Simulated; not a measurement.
# WCl4: the cost of one run

Method: DFT PBE, scalar-relativistic, plane waves, PAW.

2 further runs of the same task are left out: 1 that didn't finish, 1 set aside as unsound or not needed.

## Step 1: The system as given

The structure is tetragonal, space group P4/mmm (No. 123). Conventional cell: a = 4.247 Å, b = 4.247 Å, c = 6.006 Å, α = 90.00°, β = 90.00°, γ = 90.00°. W (site symmetry 4/mmm) has 8 Cl at 2.60 Å as nearest neighbours. Cl (site symmetry 2mm) has 2 W at 2.60 Å as nearest neighbours.

Coordinates:

```
W Cl
1.0
     4.24676    0.00000    0.00000
     0.00000    4.24676    0.00000
     0.00000    0.00000    6.00583
W Cl
1 4
Cartesian
  0.0000 0.0000 0.0000
  2.1234 0.0000 1.5015
  0.0000 2.1234 4.5044
  2.1234 0.0000 4.5044
  0.0000 2.1234 1.5015
```

The cell is invented: ordered vacancies on the cation sites of fluorite (P4/mmm, No. 123). The dimensions are guesses.

## Step 2: Probe: one point on a coarse mesh

Input file input.yaml:

```yaml
crystal:
  lattice:
    - [4.24676294, 0.0, 0.0]
    - [0.0, 4.24676294, 0.0]
    - [0.0, 0.0, 6.00582975]
  atoms:
    - { symbol: W, position: [0.0, 0.0, 0.0] }
    - { symbol: Cl, position: [0.5, 0.0, 0.25] }
    - { symbol: Cl, position: [0.0, 0.5, 0.75] }
    - { symbol: Cl, position: [0.5, 0.0, 0.75] }
    - { symbol: Cl, position: [0.0, 0.5, 0.25] }
basis:
  ecutwfc: 420
kpoints:
  mp_grid: { grid: [4, 4, 4] }
hamiltonian:
  xc: pbe
scf:
  occupations: { method: gaussian, width: 0.1 }
  lower_state_search: "off"
output:
  forces: true
  stress: true
  eigenvalues: true
```

Run with:

```bash
$ dft run input.yaml --threads 1 --pin off --max-ram 2048MiB --backend cpu --events-out ev --progress --plain --runs-dir out
```

Q: Estimate wall time and peak memory on 1 thread of Arm Neoverse V2, shared host.

About 3.2 s, with a peak of 0.35 GiB.
